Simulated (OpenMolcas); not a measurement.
# C6H4F2 (1,4-difluorobenzene), step by step

Wanted: the energy (HF/ANO-XS-MB), then a single-point energy (CASSCF(8,8)/ANO-XS-VDZP), then the energy (CASPT2(8,8)/ANO-XS-VDZP) of C6H4F2 (1,4-difluorobenzene). 

Program for the calculation: OpenMolcas 26.06.

## (1) The molecule

The species is C6H4F2 (12 atoms), meant as a singlet with charge 0. SMILES: `Fc1ccc(F)cc1`. The shape is that of a GFN2-xTB optimisation.

Bond lengths: F1–C2 1.347 Å, C2–C3 1.384 Å, C3–C4 1.383 Å, C4–C5 1.384 Å, C5–F6 1.348 Å, C5–C7 1.384 Å, C2–C8 1.384 Å, C7–C8 1.383 Å, C3–H9 1.078 Å, C4–H10 1.078 Å, C7–H11 1.078 Å, C8–H12 1.078 Å. Some angles: F1–C2–C3 118.9°, F1–C2–C8 118.9°, C3–C2–C8 122.2°, C2–C3–C4 118.9°, C3–C4–C5 118.9°, C4–C5–F6 118.9°, C4–C5–C7 122.2°, F6–C5–C7 118.9°, C5–C7–C8 118.9°, C2–C8–C7 118.9°.

## (2) The energy at HF/ANO-XS-MB (DKH2) (run 1)

Contents of step1.input:

```
&GATEWAY
Coord
12
bohr
F      1.54861166    -2.85305181     3.95451648
C      0.77849157    -1.43386749     1.98612105
C      1.36844517     1.11452267     1.95957040
C      0.57717905     2.57174718    -0.06032006
C     -0.77813253     1.43371631    -1.98661238
F     -1.55004785     2.85513051    -3.95353382
C     -1.36810502    -1.11410693    -1.95985386
C     -0.57617750    -2.57193615     0.06039565
H      2.42956419     1.92570651     3.49869564
H      0.99588567     4.56355631    -0.15544887
H     -2.42850594    -1.92823874    -3.49716496
H     -0.99718958    -4.56319726     0.15363473
Basis
ANO-XS-MB
Group
NoSym
&SEWARD
Relativistic
R02E00
&SCF
PrOrbitals
0
```

On the command line:

```sh
$ export MOLCAS_MEM=1860
$ pymolcas step1.input > step1.log
```

Standard output (excerpt; [...] marks lines left out):

```text
--- Start Module: gateway ---
[...]
--- Stop Module: gateway /rc=_RC_ALL_IS_WELL_ ---
--- Start Module: seward ---
[...]
      Basis functions           44
--- Stop Module: seward /rc=_RC_ALL_IS_WELL_ ---
[...]
--- Start Module: scf ---
[...]
       Convergence after  10 Iterations
[...]
::    Total SCF energy                               -427.8747732879
[...]
      Total spin, S                                     0.0000000000
[...]
      Total electronic charge=   58.000000
      Total            charge=   -0.000000
[...]
      Dipole Moment (debye):
      Origin of the operator (angstrom)=   -0.0000    0.0002    0.0000
                   X=  1.0073E-03               Y= -2.0386E-03               Z=  4.9091E-04           Total=  2.3263E-03
      Quadrupole Moment (debye*angstrom):
[...]
--- Stop Module: scf /rc=_RC_ALL_IS_WELL_ ---
[...]
```

Run time: 2.2 s. Hardware: 1 thread of Arm Neoverse V2, shared host; peak memory 0.38 GiB.

## (3) A single-point energy at CASSCF(8,8)/ANO-XS-VDZP (DKH2, RICD fitting) (run 2)

Contents of step2.input:

```
&GATEWAY
 COORD
 12
 bohr
 F      1.54861166    -2.85305181     3.95451648
 C      0.77849157    -1.43386749     1.98612105
 C      1.36844517     1.11452267     1.95957040
 C      0.57717905     2.57174718    -0.06032006
 C     -0.77813253     1.43371631    -1.98661238
 F     -1.55004785     2.85513051    -3.95353382
 C     -1.36810502    -1.11410693    -1.95985386
 C     -0.57617750    -2.57193615     0.06039565
 H      2.42956419     1.92570651     3.49869564
 H      0.99588567     4.56355631    -0.15544887
 H     -2.42850594    -1.92823874    -3.49716496
 H     -0.99718958    -4.56319726     0.15363473
 BASIS=ANO-XS-MB
 GROUP=NoSym

&SEWARD
 RELATIVISTIC=R02E00

&RASSCF
 FILEORB=$CurrDir/step1.ScfOrb
 SPIN=1
 NACTEL=8 0 0
 INACTIVE=25
 RAS2=8
 ORBLISTING=Nothing
>>> COPY $Project.RunFile RUNFIL1
>>> COPY $Project.RasOrb INPORB

&GATEWAY
 COORD
 12
 bohr
 F      1.54861166    -2.85305181     3.95451648
 C      0.77849157    -1.43386749     1.98612105
 C      1.36844517     1.11452267     1.95957040
 C      0.57717905     2.57174718    -0.06032006
 C     -0.77813253     1.43371631    -1.98661238
 F     -1.55004785     2.85513051    -3.95353382
 C     -1.36810502    -1.11410693    -1.95985386
 C     -0.57617750    -2.57193615     0.06039565
 H      2.42956419     1.92570651     3.49869564
 H      0.99588567     4.56355631    -0.15544887
 H     -2.42850594    -1.92823874    -3.49716496
 H     -0.99718958    -4.56319726     0.15363473
 BASIS=ANO-XS-VDZP
 GROUP=NoSym
 RICD

&SEWARD
 RELATIVISTIC=R02E00
>>> COPY $Project.RunFile RUNFIL2

&EXPBAS

&RASSCF
 FILEORB=$Project.ExpOrb
 SPIN=1
 NACTEL=8 0 0
 INACTIVE=25
 RAS2=8
 ORBLISTING=Nothing
 ORBAPPEAR=Compact
```

On the command line:

```sh
$ export MOLCAS_MEM=1860
$ pymolcas step2.input > step2.log
```

Standard output (excerpt; [...] marks lines left out):

```text
--- Start Module: gateway ---
[...]
--- Stop Module: gateway /rc=_RC_ALL_IS_WELL_ ---
[...]
      Basis functions           44
[...]
      Number of active orbitals                  8
[...]
      Spin quantum number                      0.0
[...]
      Active orbitals                            8
[...]
      Number of CSFs                          1764
[...]
      Number of root(s) required                 1
[...]
      Convergence after 31 iterations
[...]
      printout of CI-coefficients larger than  0.05 for root  1
      energy=    -427.970068
      conf/sym  11111111     Coeff  Weight
             1  22220000   0.93331 0.87106
            20  22200200  -0.13708 0.01879
            29  22udud00   0.10759 0.01158
            45  2u2d0u0d  -0.10255 0.01052
            58  22022000  -0.15246 0.02324
            74  2ud2u00d   0.10771 0.01160
[...]
      Natural orbitals and occupation numbers for root  1
      sym 1:   1.984188   1.959989   1.891323   1.896004   0.109975   0.103503   0.015906   0.039112
      ************************************************************************************************************************
      *                                                    Final results                                                     *
[...]
::    RASSCF root number  1 Total energy:   -427.97006801
[...]
      Basis functions          132
[...]
--- Start Module: expbas ---
[...]
--- Stop Module: expbas /rc=_RC_ALL_IS_WELL_ ---
--- Start Module: rasscf ---
[...]
      Convergence after 11 iterations
[...]
      Natural orbitals and occupation numbers for root  1
      sym 1:   1.982423   1.962565   1.905925   1.910091   0.096054   0.090158   0.017604   0.035180
      ************************************************************************************************************************
      *                                                    Final results                                                     *
[...]
::    RASSCF root number  1 Total energy:   -428.76414167
[...]
      Total electronic charge=   58.000000
      Total            charge=   -0.000000
[...]
      Dipole Moment (debye):
      Origin of the operator (angstrom)=   -0.0000    0.0002    0.0000
                   X=  1.6607E-02               Y=  1.2450E-02               Z=  2.2245E-02           Total=  3.0424E-02
      Quadrupole Moment (debye*angstrom):
[...]
--- Stop Module: rasscf /rc=_RC_ALL_IS_WELL_ ---
[...]
```

It took 16 s on 1 thread of Arm Neoverse V2, shared host; peak memory 0.38 GiB.

## (4) The energy at CASPT2(8,8)/ANO-XS-VDZP (DKH2, RICD fitting, ipea shift 0.25 Eh, pt2 variant SS) (run 3)

Contents of step3.input:

```
&GATEWAY
Coord
12
bohr
F      1.54861166    -2.85305181     3.95451648
C      0.77849157    -1.43386749     1.98612105
C      1.36844517     1.11452267     1.95957040
C      0.57717905     2.57174718    -0.06032006
C     -0.77813253     1.43371631    -1.98661238
F     -1.55004785     2.85513051    -3.95353382
C     -1.36810502    -1.11410693    -1.95985386
C     -0.57617750    -2.57193615     0.06039565
H      2.42956419     1.92570651     3.49869564
H      0.99588567     4.56355631    -0.15544887
H     -2.42850594    -1.92823874    -3.49716496
H     -0.99718958    -4.56319726     0.15363473
Basis=ANO-XS-VDZP
Group=NoSym
RICD
&SEWARD
Relativistic=R02E00
&RASSCF
FileOrb=$CurrDir/step2.RasOrb
Spin=1
Nactel=8 0 0
Inactive=25
Ras2=8
OrbListing=Nothing
OrbAppear=Compact
&CASPT2
Imaginary=0.2
```

On the command line:

```sh
$ export MOLCAS_MEM=1860
$ pymolcas step3.input > step3.log
```

Standard output (excerpt; [...] marks lines left out):

```text
--- Start Module: gateway ---
[...]
--- Stop Module: gateway /rc=_RC_ALL_IS_WELL_ ---
[...]
      Basis functions          132
[...]
--- Start Module: rasscf ---
[...]
      Number of active orbitals                  8
[...]
      Spin quantum number                      0.0
[...]
      Active orbitals                            8
[...]
      Number of CSFs                          1764
[...]
      Number of root(s) required                 1
[...]
      Convergence after  7 iterations
[...]
      printout of CI-coefficients larger than  0.05 for root  1
      energy=    -428.764142
      conf/sym  11111111     Coeff  Weight
             1  22220000   0.94072 0.88496
            18  22202000  -0.05771 0.00333
            19  2220ud00   0.06159 0.00379
            20  22200200  -0.10919 0.01192
            28  22ud2000  -0.05865 0.00344
            29  22udud00   0.06266 0.00393
[...]
      Natural orbitals and occupation numbers for root  1
      sym 1:   1.982424   1.962566   1.905925   1.910090   0.096055   0.090157   0.017604   0.035180
      ************************************************************************************************************************
      *                                                    Final results                                                     *
[...]
::    RASSCF root number  1 Total energy:   -428.76414167
[...]
      Total electronic charge=   58.000000
      Total            charge=   -0.000000
[...]
      Dipole Moment (debye):
      Origin of the operator (angstrom)=   -0.0000    0.0002    0.0000
                   X=  1.6587E-02               Y=  1.2381E-02               Z=  2.2240E-02           Total=  3.0381E-02
      Quadrupole Moment (debye*angstrom):
[...]
--- Stop Module: rasscf /rc=_RC_ALL_IS_WELL_ ---
[...]
--- Start Module: caspt2 ---
[...]
      E2 (Variational):          -1.0199078953
      Total energy:            -429.7840495643
[...]
      Reference weight:           0.77359
[...]
::    CASPT2 Root  1     Total energy:   -429.78404956
[...]
--- Stop Module: caspt2 /rc=_RC_ALL_IS_WELL_ ---
[...]
```

Wall time 18 s (1 thread of Arm Neoverse V2, shared host); peak memory 0.16 GiB.

## (5) What came out

```
                                                      quantity          value
                             run 1, HF/ANO-XS-MB: total energy  -427.87477 Eh
                            run 1, HF/ANO-XS-MB: dipole moment         0.00 D
                              run 1, HF/ANO-XS-MB: HOMO energy      -12.59 eV
                              run 1, HF/ANO-XS-MB: LUMO energy        0.26 eV
                            run 1, HF/ANO-XS-MB: HOMO–LUMO gap       12.85 eV
                  run 2, CASSCF(8,8)/ANO-XS-VDZP: total energy  -428.76414 Eh
run 2, CASSCF(8,8)/ANO-XS-VDZP: dipole moment (CASSCF density)         0.03 D
                  run 3, CASPT2(8,8)/ANO-XS-VDZP: total energy  -429.78405 Eh
run 3, CASPT2(8,8)/ANO-XS-VDZP: dipole moment (CASSCF density)         0.03 D
```

What this shows: The shape has a centre of inversion, so the dipole (run 2, CASSCF(8,8)/ANO-XS-VDZP) should vanish: the solution has broken the symmetry. Mulliken charges (run 3, CASPT2(8,8)/ANO-XS-VDZP) of the CASSCF density run from -0.28 on F6 to +0.34 on C5.
